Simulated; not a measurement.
# Zn2SnN: the cost of one run

Program: an electronic-structure code. Level of theory: DFT PBE, scalar-relativistic, plane waves, PAW. These are calculated values, not measurements.

### 1 Starting point

The structure is tetragonal, space group P4/mmm (No. 123). Conventional cell: a = 4.473 Å, b = 4.473 Å, c = 4.191 Å, α = 90.00°, β = 90.00°, γ = 90.00°. Around Zn (site symmetry mmm) lie 2 Sn at 2.24 Å. Sn (site symmetry 4/mmm) has 2 N at 2.10 Å and 4 Zn at 2.24 Å as nearest neighbours. N (site symmetry 4/mmm) has 2 Sn at 2.10 Å as nearest neighbours.

As a file:

```cif
data_structure
_symmetry_space_group_name_H-M 'P4/mmm'
_symmetry_Int_Tables_number 123
_cell_length_a 4.4733
_cell_length_b 4.4733
_cell_length_c 4.1913
_cell_angle_alpha 90.000
_cell_angle_beta 90.000
_cell_angle_gamma 90.000
_cell_volume 83.87
loop_
_atom_site_label
_atom_site_type_symbol
_atom_site_symmetry_multiplicity
_atom_site_Wyckoff_symbol
_atom_site_fract_x
_atom_site_fract_y
_atom_site_fract_z
_atom_site_occupancy
Zn1 Zn 2 f 0.50000 0.00000 0.00000 1
Sn1 Sn 1 a 0.00000 0.00000 0.00000 1
N1 N 1 b 0.00000 0.00000 0.50000 1
```

A structure generator made this guess: species swapped into a database cell of TiOF2 (P4/mmm, No. 123), with Sn on the Ti sites, N on the O sites and Zn on the F sites. Lengths come from tabulated atomic sizes and are only a guess.

### 2 The guess as it stands, on a coarse mesh

Input file input.yaml:

```yaml
crystal:
  lattice:
    - [4.47332034, 0.0, 0.0]
    - [0.0, 4.47332034, 0.0]
    - [0.0, 0.0, 4.19132509]
  atoms:
    - { symbol: Zn, position: [0.5, 0.0, 0.0] }
    - { symbol: Zn, position: [0.0, 0.5, 0.0] }
    - { symbol: Sn, position: [0.0, 0.0, 0.0] }
    - { symbol: "N", position: [0.0, 0.0, 0.5] }
basis:
  ecutwfc: 420
kpoints:
  mp_grid: { grid: [4, 4, 4] }
hamiltonian:
  xc: pbe
scf:
  occupations: { method: gaussian, width: 0.1 }
  lower_state_search: "off"
output:
  forces: true
  stress: true
  eigenvalues: true
```

Started as:

```sh
$ dft run input.yaml --threads 1 --pin off --max-ram 2560MiB --backend cpu --events-out ev --progress --plain --runs-dir out
```

What time and memory should one allow on 1 thread of Arm Neoverse V2, shared host?

About 2.8 s, with a peak of 0.35 GiB.
